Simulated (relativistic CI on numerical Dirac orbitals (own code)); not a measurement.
# No LII (No⁵¹⁺): levels and lines, part 2 of 2

Aim: the low levels of No⁵¹⁺, their labels and the strongest lines; runs with one setting changed show what the result hangs on.

Calculated with an in-house relativistic CI code, version 2; Dirac-Coulomb-Breit CI, KLI orbitals optimised for each configuration.

## 3. Slater integrals scaled by 0.9

Settings of the run:

```ini
atom No  Z=102  charge=51  electrons=51
nucleus A=259  rms_radius_fm=5.8989
hamiltonian dirac-coulomb  breit=on  qed=on  c_scale=1
orbitals kli  potential=per-configuration
slater_scale 0.9
correlation none
mixing on
configurations
  [Kr] 4d10 4f5
  [Kr] 4d9 4f6
  [Kr] 4d10 4f4 5s
  [Ar] 3d10 4s2 4p5 4d10 4f6
  [Kr] 4d10 4f4 5p
  [Kr] 4d10 4f3 5s2
  [Ar] 3d10 4s 4p6 4d10 4f6
  [Kr] 4d10 4f3 5s 5p
  [Kr] 4d10 4f4 5d
  [Kr] 4d10 4f3 5p2
  [Kr] 4d10 4f3 5s 5d
  [Ar] 3d10 4p6 4d10 4f7
  [Ar] 3d10 4s2 4p5 4d10 4f4 5s2
end
```

Main fields:

```text
{
  "status": "converged",
  "levels [i, E_cm, J2, conf, term, w_term, w_jj]": [
    [0, 0, 5, "4s2 4p6 4d10 4f5", "4G*", 0.3459, 0.9673],
    [1, 169194.82, 7, "4s2 4p6 4d10 4f5", "6H*", 0.3856, 0.9693],
    [2, 181009.71, 5, "4s2 4p6 4d10 4f5", "6H*", 0.3092, 0.9514],
    [3, 188135.25, 3, "4s2 4p6 4d10 4f5", "4F*", 0.381, 0.977],
    [4, 204330.84, 1, "4s2 4p6 4d10 4f5", "4D*", 0.3595, 0.949],
    [5, 208793.31, 15, "4s2 4p6 4d10 4f5", "2L*", 0.2931, 0.9828],
    [6, 217633.4, 9, "4s2 4p6 4d10 4f5", "2H*", 0.226, 0.9243],
    [7, 229145.83, 11, "4s2 4p6 4d10 4f5", "4I*", 0.2024, 0.945],
    [8, 234252.12, 13, "4s2 4p6 4d10 4f5", "2K*", 0.2254, 0.9366],
    [9, 249198.57, 7, "4s2 4p6 4d10 4f5", "2G*", 0.189, 0.8656],
    [10, 271084.75, 9, "4s2 4p6 4d10 4f5", "2G*", 0.1708, 0.8751],
    [11, 288477.98, 5, "4s2 4p6 4d10 4f5", "2D*", 0.1838, 0.9015],
    "... 388 more rows left out ..."
  ],
  "n_levels_all": 9793,
  "total_energy [Ha]": -34904.686772,
  "configurations [conf, odd, states, E_av_cm, breit_Ha, qed_Ha, corr_Ha]": [
    ["4s2 4p6 4d10 4f5", 1, 2002, 674121, 54.16, 39.57, "-"],
    ["4s2 4p6 4d9 4f6", 0, 30030, 4.1015e+06, 54.08, 39.57, "-"],
    ["4s2 4p6 4d10 4f4 5s", 0, 2002, 4.81542e+06, 54.22, 39.65, "-"],
    ["4s2 4p5 4d10 4f6", 1, 18018, 8.34235e+06, 53.95, 39.53, "-"],
    ["4s2 4p6 4d10 4f4 5p", 1, 6006, 6.56761e+06, 54.22, 39.59, "-"],
    ["4s2 4p6 4d10 4f3 5s2", 1, 364, 9.09961e+06, 54.28, 39.73, "-"],
    ["4s 4p6 4d10 4f6", 0, 6006, 1.25338e+07, 53.97, 39.39, "-"],
    ["4s2 4p6 4d10 4f3 5s 5p", 0, 4368, 1.08158e+07, 54.29, 39.67, "-"],
    ["4s2 4p6 4d10 4f4 5d", 0, 10010, 8.37705e+06, 54.17, 39.58, "-"],
    ["4s2 4p6 4d10 4f3 5p2", 1, 5460, 1.26063e+07, 54.29, 39.61, "-"],
    ["4s2 4p6 4d10 4f3 5s 5d", 1, 7280, 1.26543e+07, 54.24, 39.66, "-"],
    ["4p6 4d10 4f7", 1, 3432, 2.44282e+07, 53.78, 39.21, "-"],
    ["4s2 4p5 4d10 4f4 5s2", 1, 6006, 1.67197e+07, 54.07, 39.69, "-"]
  ],
  "ionisation_energy [eV]": 2842.14
}
```

It took 14 s on 1 thread, shared host.

Shifts of the excitation energies against the main run, counted from its lowest level (cm⁻¹): (levels that can't be paired are left out)

```csv
level,main run,shift
4f5 [4f5/2^4 4f7/2] J=7/2°,165251,+3943.5
4f5 [4f5/2^4 4f7/2] J=5/2°,178497,+2512.8
4f5 [4f5/2^4 4f7/2] J=3/2°,186428,+1707.0
4f5 [4f5/2^4 4f7/2] J=15/2°,210706,-1912.6
4f5 [4f5/2^4 4f7/2] J=11/2°,231741,-2594.8
4f5 [4f5/2^4 4f7/2] J=13/2°,237486,-3233.9
4f5 [4f5/2^4 4f7/2] J=9/2° (ii),276136,-5051.4
```

## 4. Without the Breit term

Changes to the settings of step 3:

```diff
@@ -2,5 +2,5 @@
 nucleus A=259  rms_radius_fm=5.8989
-hamiltonian dirac-coulomb  breit=on  qed=on  c_scale=1
+hamiltonian dirac-coulomb  breit=off  qed=on  c_scale=1
 orbitals kli  potential=per-configuration
-slater_scale 0.9
+slater_scale 1
 correlation none
```

Main fields:

```text
{
  "status": "converged",
  "levels [i, E_cm, J2, conf, term, w_term, w_jj]": [
    [0, 0, 5, "4s2 4p6 4d10 4f5", "4G*", 0.3493, 0.9624],
    [1, 172297.5, 7, "4s2 4p6 4d10 4f5", "6H*", 0.3964, 0.9651],
    [2, 184767.71, 5, "4s2 4p6 4d10 4f5", "6H*", 0.3118, 0.9438],
    [3, 192530.62, 3, "4s2 4p6 4d10 4f5", "4F*", 0.3791, 0.9742],
    [4, 210591.53, 1, "4s2 4p6 4d10 4f5", "6F*", 0.3586, 0.9409],
    [5, 226285.52, 15, "4s2 4p6 4d10 4f5", "2L*", 0.291, 0.9809],
    [6, 228612.95, 9, "4s2 4p6 4d10 4f5", "6H*", 0.2207, 0.9083],
    [7, 243382.5, 11, "4s2 4p6 4d10 4f5", "4I*", 0.2078, 0.9352],
    [8, 251371.44, 13, "4s2 4p6 4d10 4f5", "2K*", 0.2203, 0.9278],
    [9, 260957.98, 7, "4s2 4p6 4d10 4f5", "2G*", 0.1766, 0.8409],
    [10, 286602.28, 9, "4s2 4p6 4d10 4f5", "2G*", 0.1714, 0.8549],
    [11, 303364.15, 5, "4s2 4p6 4d10 4f5", "2D*", 0.1777, 0.8795],
    "... 388 more rows left out ..."
  ],
  "n_levels_all": 9793,
  "total_energy [Ha]": -34959.002462,
  "configurations [conf, odd, states, E_av_cm, breit_Ha, qed_Ha, corr_Ha]": [
    ["4s2 4p6 4d10 4f5", 1, 2002, 708979, 54.16, 39.57, "-"],
    ["4s2 4p6 4d9 4f6", 0, 30030, 4.154e+06, 54.08, 39.57, "-"],
    ["4s2 4p6 4d10 4f4 5s", 0, 2002, 4.83691e+06, 54.22, 39.65, "-"],
    ["4s2 4p5 4d10 4f6", 1, 18018, 8.4226e+06, 53.95, 39.53, "-"],
    ["4s2 4p6 4d10 4f4 5p", 1, 6006, 6.58775e+06, 54.22, 39.59, "-"],
    ["4s2 4p6 4d10 4f3 5s2", 1, 364, 9.10715e+06, 54.28, 39.73, "-"],
    ["4s 4p6 4d10 4f6", 0, 6006, 1.26103e+07, 53.97, 39.39, "-"],
    ["4s2 4p6 4d10 4f3 5s 5p", 0, 4368, 1.0822e+07, 54.29, 39.67, "-"],
    ["4s2 4p6 4d10 4f4 5d", 0, 10010, 8.40855e+06, 54.17, 39.58, "-"],
    ["4s2 4p6 4d10 4f3 5p2", 1, 5460, 1.26112e+07, 54.29, 39.61, "-"],
    ["4s2 4p6 4d10 4f3 5s 5d", 1, 7280, 1.2672e+07, 54.24, 39.66, "-"],
    ["4p6 4d10 4f7", 1, 3432, 2.45456e+07, 53.78, 39.21, "-"],
    ["4s2 4p5 4d10 4f4 5s2", 1, 6006, 1.67742e+07, 54.07, 39.69, "-"]
  ],
  "ionisation_energy [eV]": 2843.84
}
```

Wall time 13 s (1 thread, shared host).

Shifts of the excitation energies against the main run, counted from its lowest level (cm⁻¹): (levels that can't be paired are left out)

```csv
level,main run,shift
4f5 [4f5/2^4 4f7/2] J=7/2°,165251,+7046.2
4f5 [4f5/2^4 4f7/2] J=5/2°,178497,+6270.8
4f5 [4f5/2^4 4f7/2] J=3/2°,186428,+6102.4
4f5 [4f5/2^4 4f7/2] J=1/2°,203744,+6847.4
4f5 [4f5/2^4 4f7/2] J=15/2°,210706,+15579.6
4f5 [4f5/2^4 4f7/2] J=9/2°,218238,+10374.6
4f5 [4f5/2^4 4f7/2] J=11/2°,231741,+11641.9
4f5 [4f5/2^4 4f7/2] J=13/2°,237486,+13885.5
4f5 [4f5/2^4 4f7/2] J=9/2° (ii),276136,+10466.1
```

## 5. One common potential

Changes to the settings of step 4:

```diff
@@ -2,4 +2,4 @@
 nucleus A=259  rms_radius_fm=5.8989
-hamiltonian dirac-coulomb  breit=off  qed=on  c_scale=1
-orbitals kli  potential=per-configuration
+hamiltonian dirac-coulomb  breit=on  qed=on  c_scale=1
+orbitals kli  potential=mean
 slater_scale 1
```

Main fields:

```text
{
  "status": "converged",
  "levels [i, E_cm, J2, conf, term, w_term, w_jj]": [
    [0, 0, 5, "4s2 4p6 4d10 4f5", "4G*", 0.3497, 0.9596],
    [1, 164933.13, 7, "4s2 4p6 4d10 4f5", "6H*", 0.4044, 0.9621],
    [2, 178207.9, 5, "4s2 4p6 4d10 4f5", "6H*", 0.3135, 0.9399],
    [3, 186151.6, 3, "4s2 4p6 4d10 4f5", "4F*", 0.3763, 0.972],
    [4, 203473.29, 1, "4s2 4p6 4d10 4f5", "6F*", 0.3669, 0.9364],
    [5, 210455.57, 15, "4s2 4p6 4d10 4f5", "2L*", 0.288, 0.9794],
    [6, 217962.66, 9, "4s2 4p6 4d10 4f5", "6H*", 0.2292, 0.9018],
    [7, 231499.35, 11, "4s2 4p6 4d10 4f5", "4I*", 0.2085, 0.9298],
    [8, 237247.12, 13, "4s2 4p6 4d10 4f5", "2K*", 0.2165, 0.9229],
    [9, 251293.22, 7, "4s2 4p6 4d10 4f5", "6F*", 0.1838, 0.8314],
    [10, 275913.35, 9, "4s2 4p6 4d10 4f5", "2G*", 0.1697, 0.8434],
    [11, 296051.99, 5, "4s2 4p6 4d10 4f5", "4P*", 0.1792, 0.8672],
    "... 388 more rows left out ..."
  ],
  "n_levels_all": 9793,
  "total_energy [Ha]": -34904.716722,
  "configurations [conf, odd, states, E_av_cm, breit_Ha, qed_Ha, corr_Ha]": [
    ["4s2 4p6 4d10 4f5", 1, 2002, 684761, 54.17, 39.57, "-"],
    ["4s2 4p6 4d9 4f6", 0, 30030, 4.11141e+06, 54.08, 39.57, "-"],
    ["4s2 4p6 4d10 4f4 5s", 0, 2002, 4.82267e+06, 54.2, 39.65, "-"],
    ["4s2 4p5 4d10 4f6", 1, 18018, 8.35053e+06, 53.95, 39.53, "-"],
    ["4s2 4p6 4d10 4f4 5p", 1, 6006, 6.57552e+06, 54.2, 39.59, "-"],
    ["4s2 4p6 4d10 4f3 5s2", 1, 364, 9.12101e+06, 54.22, 39.72, "-"],
    ["4s 4p6 4d10 4f6", 0, 6006, 1.25404e+07, 53.97, 39.39, "-"],
    ["4s2 4p6 4d10 4f3 5s 5p", 0, 4368, 1.08388e+07, 54.23, 39.66, "-"],
    ["4s2 4p6 4d10 4f4 5d", 0, 10010, 8.38484e+06, 54.15, 39.58, "-"],
    ["4s2 4p6 4d10 4f3 5p2", 1, 5460, 1.26308e+07, 54.23, 39.61, "-"],
    ["4s2 4p6 4d10 4f3 5s 5d", 1, 7280, 1.26774e+07, 54.17, 39.65, "-"],
    ["4p6 4d10 4f7", 1, 3432, 2.44315e+07, 53.76, 39.2, "-"],
    ["4s2 4p5 4d10 4f4 5s2", 1, 6006, 1.67338e+07, 54, 39.68, "-"]
  ]
}
```

It took 13 s on 1 thread, shared host.

Shifts of the excitation energies against the main run, counted from its lowest level (cm⁻¹):

```
                           level  main run   shift
      4f5 [4f5/2^4 4f7/2] J=7/2°    165251  -318.2
      4f5 [4f5/2^4 4f7/2] J=5/2°    178497  -289.0
      4f5 [4f5/2^4 4f7/2] J=3/2°    186428  -276.6
      4f5 [4f5/2^4 4f7/2] J=1/2°    203744  -270.8
     4f5 [4f5/2^4 4f7/2] J=15/2°    210706  -250.4
      4f5 [4f5/2^4 4f7/2] J=9/2°    218238  -275.7
     4f5 [4f5/2^4 4f7/2] J=11/2°    231741  -241.2
     4f5 [4f5/2^4 4f7/2] J=13/2°    237486  -238.9
 4f5 [4f5/2^4 4f7/2] J=7/2° (ii)    251557  -263.3
 4f5 [4f5/2^4 4f7/2] J=9/2° (ii)    276136  -222.8
 4f5 [4f5/2^4 4f7/2] J=5/2° (ii)    296213  -161.1
4f5 [4f5/2^4 4f7/2] J=11/2° (ii)    306196  -185.8
```

## 6. The runs side by side

What follows sums up all 2 parts.

| run | time | mean size of shift, levels followed (cm⁻¹) | lowest level | ionisation energy (eV) |
| --- | --- | --- | --- | --- |
| main run | 14 s | 0 | 4f5 [4f5/2^5] J=5/2° | 2842.2 |
| Slater integrals scaled by 0.9 | 14 s | 2994 | 4f5 [4f5/2^5] J=5/2° | 2842.1 |
| without the Breit term | 13 s | 9802 | 4f5 [4f5/2^5] J=5/2° | 2843.8 |
| one common potential | 13 s | 249 | 4f5 [4f5/2^5] J=5/2° | - |

The tabulated theoretical ionisation energy (NIST) is 2760 eV.

## 7. Results

| quantity | value |
| --- | --- |
| lowest level | 4f5 [4f5/2^5] J=5/2° |
| first excitation | 4f5 [4f5/2^4 4f7/2] J=7/2°, 165251 cm⁻¹ |
| lowest level of the other parity | 4d9 4f6 [4d5/2^5 4f5/2^6] J=5/2, 360.00 eV |
| levels in the model | 9793 |
| fastest E1 line (by rate) to the lowest level among the lowest 400 of 9793 levels | 2.886 nm, from 4d9 4f6 [4d5/2^5 4f5/2^4 4f7/2^2] J=7/2 (xvii) |
| ionisation energy | 2842.2 eV |
| ionisation energy, tabulated theoretical (NIST) | 2760 eV |

In words: 4f5 [4f5/2^5] J=5/2° comes out lowest; its LS label holds 35 % and its jj label 96 %; over the low levels the means are 28 and 92 %, so jj coupling describes them better. The ionisation energy agrees with the tabulated theoretical value within its uncertainty of 140 eV. Of the changes tried, the run «without the Breit term» moves the low levels most, by 9802 cm⁻¹ on average. NIST names this ground level 6H°5/2; the leading computed term differs because terms mix. Lifetimes count radiative decay inside the model alone.
